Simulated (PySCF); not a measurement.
# AsBF₂H₄: electronic excitations at several levels of theory, part 2 of 2

PySCF 2.14.0. Atoms count from 0.

## 10. Excited states and response: PBE0/def2-SVP

Job settings and geometry (Å):

```
{"job": {"kind": "uv", "xc": "PBE0", "basis": "def2-SVP"}, "charge": 0, "multiplicity": 1}
F     -1.518750     0.929368     0.864180
B     -1.861115     0.032037    -0.038041
F     -1.942064    -1.221265     0.351537
As     1.344944    -0.077028    -0.323316
H     -2.162050     0.360932    -1.153192
H      2.658280    -0.602558    -0.884996
H      1.951894     1.256478     0.086188
H      1.584029    -0.697069     1.045323
```

Method: TDDFT PBE0/def2-SVP, vertical, gas phase, core orbitals frozen in the response.

What it wrote:

```text
coarse grid: 33000 points
cycle   1  E = -2461.8966787629  dE = -6.828e-01  |g| = 6.042e-01  |ddm| = 2.596e+00
cycle   2  E = -2461.8434241108  dE =  5.325e-02  |g| = 8.459e-01  |ddm| = 9.467e-01
cycle   3  E = -2461.9563254845  dE = -1.129e-01  |g| = 3.507e-02  |ddm| = 5.544e-01
cycle   4  E = -2461.9565178940  dE = -1.924e-04  |g| = 7.139e-03  |ddm| = 3.266e-02
cycle   5  E = -2461.9565270879  dE = -9.194e-06  |g| = 1.278e-03  |ddm| = 7.091e-03
final grid: 68984 points
cycle   6  E = -2461.9564238427  dE = -4.738e-08  |g| = 1.339e-03  |ddm| = 2.056e-03
cycle   7  E = -2461.9564235986  dE =  2.441e-07  |g| = 1.854e-03  |ddm| = 2.056e-03
cycle   8  E = -2461.9564241555  dE = -5.570e-07  |g| = 1.525e-04  |ddm| = 1.177e-03
cycle   9  E = -2461.9564241605  dE = -4.930e-09  |g| = 9.383e-06  |ddm| = 1.287e-04
cycle  10  E = -2461.9564241605  dE = -1.728e-11  |g| = 3.995e-06  |ddm| = 1.012e-05
converged SCF energy = -2461.9564241605

Static polarisability (au): isotropic 42.015, principal 39.160 40.132 46.753

Singlet excitations
state   eV       nm        f      main configurations
  1   7.0110    176.8   0.26349   H->L 0.97
  2   7.5031    165.2   0.08564   H->L+1 0.94
  3   7.6133    162.9   0.07471   H->L+2 0.94
  4   8.2484    150.3   0.05381   H->L+3 0.96
  5   8.7656    141.4   0.03878   H-3->L 0.46, H-1->L 0.46
  6   9.2052    134.7   0.00056   H-2->L 0.57, H-1->L+1 0.13, H-2->L+2 0.12
  7   9.5926    129.2   0.01839   H-1->L 0.24, H-1->L+1 0.19, H-3->L 0.19
  8   9.7263    127.5   0.08220   H-2->L 0.32, H-3->L 0.23, H-1->L 0.19
  9   9.8627    125.7   0.00098   H-4->L 0.91
 10  10.0762    123.0   0.02889   H-1->L+2 0.41, H-2->L+1 0.23, H-2->L+2 0.10

Triplet excitations (Tamm-Dancoff, eV): 5.8670 6.0132 6.8116 7.5453
```

It took 12 s on 1 thread of Arm Neoverse N1, shared host; peak memory 0.43 GiB.

Key values: HOMO -7.95 eV, LUMO 0.07 eV; lowest singlet 7.01 eV.

## 11. TDDFT and polarisability: PBE0/def2-TZVP

The job, as its differences from that of step 10:

```diff
@@ -1,2 +1,2 @@
-{"job": {"kind": "uv", "xc": "PBE0", "basis": "def2-SVP"}, "charge": 0, "multiplicity": 1}
+{"job": {"kind": "uv", "xc": "PBE0", "basis": "def2-TZVP"}, "charge": 0, "multiplicity": 1}
 F     -1.518750     0.929368     0.864180
```

With the program's defaults for keys left out, this is: TDDFT PBE0/def2-TZVP, vertical, gas phase, core orbitals frozen in the response.

What it wrote:

```text
coarse grid: 33000 points
cycle   1  E = -2462.4445246763  dE = -6.391e-01  |g| = 6.949e-01  |ddm| = 2.089e+00
cycle   2  E = -2462.3846810980  dE =  5.984e-02  |g| = 9.581e-01  |ddm| = 6.675e-01
cycle   3  E = -2462.5063953530  dE = -1.217e-01  |g| = 7.799e-02  |ddm| = 3.897e-01
cycle   4  E = -2462.5070274059  dE = -6.321e-04  |g| = 1.399e-02  |ddm| = 4.034e-02
cycle   5  E = -2462.5070437580  dE = -1.635e-05  |g| = 3.782e-03  |ddm| = 9.819e-03
cycle   6  E = -2462.5070465553  dE = -2.797e-06  |g| = 6.935e-04  |ddm| = 4.654e-03
final grid: 68984 points
cycle   7  E = -2462.5070234143  dE = -4.498e-08  |g| = 7.582e-04  |ddm| = 1.575e-03
cycle   8  E = -2462.5070234115  dE =  2.811e-09  |g| = 8.955e-04  |ddm| = 1.351e-03
cycle   9  E = -2462.5070235350  dE = -1.236e-07  |g| = 6.239e-05  |ddm| = 6.236e-04
cycle  10  E = -2462.5070235361  dE = -1.063e-09  |g| = 1.614e-05  |ddm| = 6.018e-05
cycle  11  E = -2462.5070235361  dE = -3.820e-11  |g| = 1.879e-06  |ddm| = 7.035e-06
converged SCF energy = -2462.5070235361

Static polarisability (au): isotropic 48.837, principal 45.531 46.154 54.826

Singlet excitations
state   eV       nm        f      main configurations
  1   6.8651    180.6   0.28127   H->L 0.97
  2   7.3207    169.4   0.07025   H->L+1 0.94
  3   7.3519    168.6   0.08744   H->L+2 0.90
  4   7.6235    162.6   0.03160   H->L+3 0.92
  5   8.7153    142.3   0.04516   H-3->L 0.69, H-1->L 0.24
  6   9.0951    136.3   0.00101   H-2->L 0.46, H-1->L 0.13, H-2->L+2 0.12
  7   9.2289    134.3   0.01394   H->L+4 0.92
  8   9.3883    132.1   0.01120   H-1->L 0.34, H-1->L+1 0.21, H-2->L+1 0.10
  9   9.4853    130.7   0.06412   H-2->L 0.43, H-1->L 0.22, H-3->L 0.12
 10   9.6317    128.7   0.02043   H->L+5 0.74, H->L+6 0.13

Triplet excitations (Tamm-Dancoff, eV): 5.8142 5.9448 6.5430 7.2100
```

Wall time 27 s (1 thread of Arm Neoverse N1, shared host); peak memory 0.78 GiB.

In short: HOMO -8.03 eV, LUMO -0.14 eV; lowest singlet 6.87 eV.

## 12. TDDFT and polarisability: PBE0/aug-cc-pVDZ

The job, as its differences from that of step 11:

```diff
@@ -1,2 +1,2 @@
-{"job": {"kind": "uv", "xc": "PBE0", "basis": "def2-TZVP"}, "charge": 0, "multiplicity": 1}
+{"job": {"kind": "uv", "xc": "PBE0", "basis": "aug-cc-pVDZ"}, "charge": 0, "multiplicity": 1}
 F     -1.518750     0.929368     0.864180
```

Level: TDDFT PBE0/aug-cc-pVDZ, vertical, gas phase, core orbitals frozen in the response.

What it wrote:

```text
coarse grid: 33000 points
cycle   1  E = -2462.3486380542  dE = -6.073e-01  |g| = 5.367e-01  |ddm| = 6.156e+00
cycle   2  E = -2462.2987263305  dE =  4.991e-02  |g| = 7.927e-01  |ddm| = 1.680e+00
cycle   3  E = -2462.3978998615  dE = -9.917e-02  |g| = 2.087e-02  |ddm| = 8.873e-01
cycle   4  E = -2462.3979936645  dE = -9.380e-05  |g| = 9.180e-03  |ddm| = 8.724e-02
cycle   5  E = -2462.3980207805  dE = -2.712e-05  |g| = 2.231e-03  |ddm| = 3.005e-02
cycle   6  E = -2462.3980219178  dE = -1.137e-06  |g| = 2.658e-04  |ddm| = 6.374e-03
final grid: 68984 points
cycle   7  E = -2462.3979244598  dE = -2.275e-08  |g| = 2.099e-04  |ddm| = 3.459e-03
cycle   8  E = -2462.3979244612  dE = -1.462e-09  |g| = 2.042e-04  |ddm| = 9.868e-04
cycle   9  E = -2462.3979244706  dE = -9.361e-09  |g| = 4.069e-05  |ddm| = 4.359e-04
cycle  10  E = -2462.3979244709  dE = -2.747e-10  |g| = 5.780e-06  |ddm| = 6.036e-05
converged SCF energy = -2462.3979244709

Static polarisability (au): isotropic 52.682, principal 49.090 49.230 59.725

Singlet excitations
state   eV       nm        f      main configurations
  1   6.5245    190.0   0.25207   H->L 0.93
  2   6.8116    182.0   0.08807   H->L+1 0.90
  3   7.0559    175.7   0.06187   H->L+2 0.92
  4   7.2148    171.8   0.03295   H->L+3 0.89
  5   7.8708    157.5   0.00443   H->L+4 0.96
  6   7.8964    157.0   0.00514   H->L+5 0.76, H->L+6 0.20
  7   8.1043    153.0   0.01039   H->L+6 0.75, H->L+5 0.21
  8   8.4625    146.5   0.02444   H->L+7 0.94
  9   8.5976    144.2   0.05508   H-3->L 0.46, H-3->L+1 0.21, H-1->L 0.12
 10   8.6559    143.2   0.00208   H->L+8 0.80

Triplet excitations (Tamm-Dancoff, eV): 5.7650 5.8690 6.1465 6.7753
```

It took 22 s on 1 thread of Arm Neoverse N1, shared host; peak memory 0.68 GiB.

This run: HOMO -8.01 eV, LUMO -0.41 eV; lowest singlet 6.52 eV.

## 13. Side by side: electronic excitations

Excitations and ground-state properties, with basis size and wall time:

```
                run  lowest singlet (eV)  brightest (eV)      f  gap (eV)  α (Å³)  μ (D)  functions  time
    B3LYP/def2-SVPD                 6.49            6.49  0.255      7.23    7.80   0.99        136  34 s
     PBE0/def2-SVPD                 6.67            6.67  0.288      7.69    7.75   1.03        136  34 s
BHandHLYP/def2-SVPD                 7.17            7.17  0.250      9.67    7.48   1.07        136  32 s
CAM-B3LYP/def2-SVPD                 6.97            6.97  0.270     10.03    7.69   1.02        136  40 s
  wB97X-D/def2-SVPD                 7.10            7.10  0.296     11.38    7.70   1.00        136  39 s
  LC-wPBE/def2-SVPD                 7.33            7.46  0.304     12.56    7.56   1.03        136  46 s
        PBE0/6-31G*                 7.29            7.29  0.240      8.31    5.82   0.89         82  11 s
      PBE0/def2-SVP                 7.01            7.01  0.263      8.02    6.23   0.96         94  12 s
     PBE0/def2-TZVP                 6.87            6.87  0.281      7.89    7.24   0.99        165  27 s
   PBE0/aug-cc-pVDZ                 6.52            6.52  0.252      7.60    7.81   0.98        141  22 s
```

## 14. Results

The summary covers parts 1 to 2.

```
                            quantity                        value
                         point group                           C1
rotational constants (main isotopes)         8.61, 1.53, 1.37 GHz
    lowest singlet (B3LYP/def2-SVPD)  6.49 eV (191 nm), f = 0.255
                      lowest triplet                      5.78 eV
   vertical ionisation energy (ΔSCF)                     10.51 eV
         range of the lowest singlet              6.49 to 7.33 eV
```

What this shows: Single values in the summary come from the first run of each kind that ended normally (B3LYP/def2-SVPD), which need not be the best level. Over 11 steps the energy fell by 0.168 eV; of the close pairs, B1–As3 changed most, 2.832 to 3.221 Å. No frequency check was run at this level, so the end point may be a saddle. The structure rearranged or came apart on optimisation; the results belong to the end geometry, not to the formula as drawn. The lowest singlet, at 6.49 eV, is HOMO→LUMO 0.98 and is bright. The lowest triplet lies 0.71 eV below the lowest singlet (triplets in Tamm-Dancoff, singlets in full TDDFT). ΔSCF puts the ionisation energy at 10.51 eV, 2.68 eV above −ε(HOMO). The lowest singlet runs from 6.49 eV (B3LYP/def2-SVPD) to 7.33 eV (LC-wPBE/def2-SVPD), while the orbital gap spans 7.23 to 12.56 eV. The lowest state need not be the same one in every run.
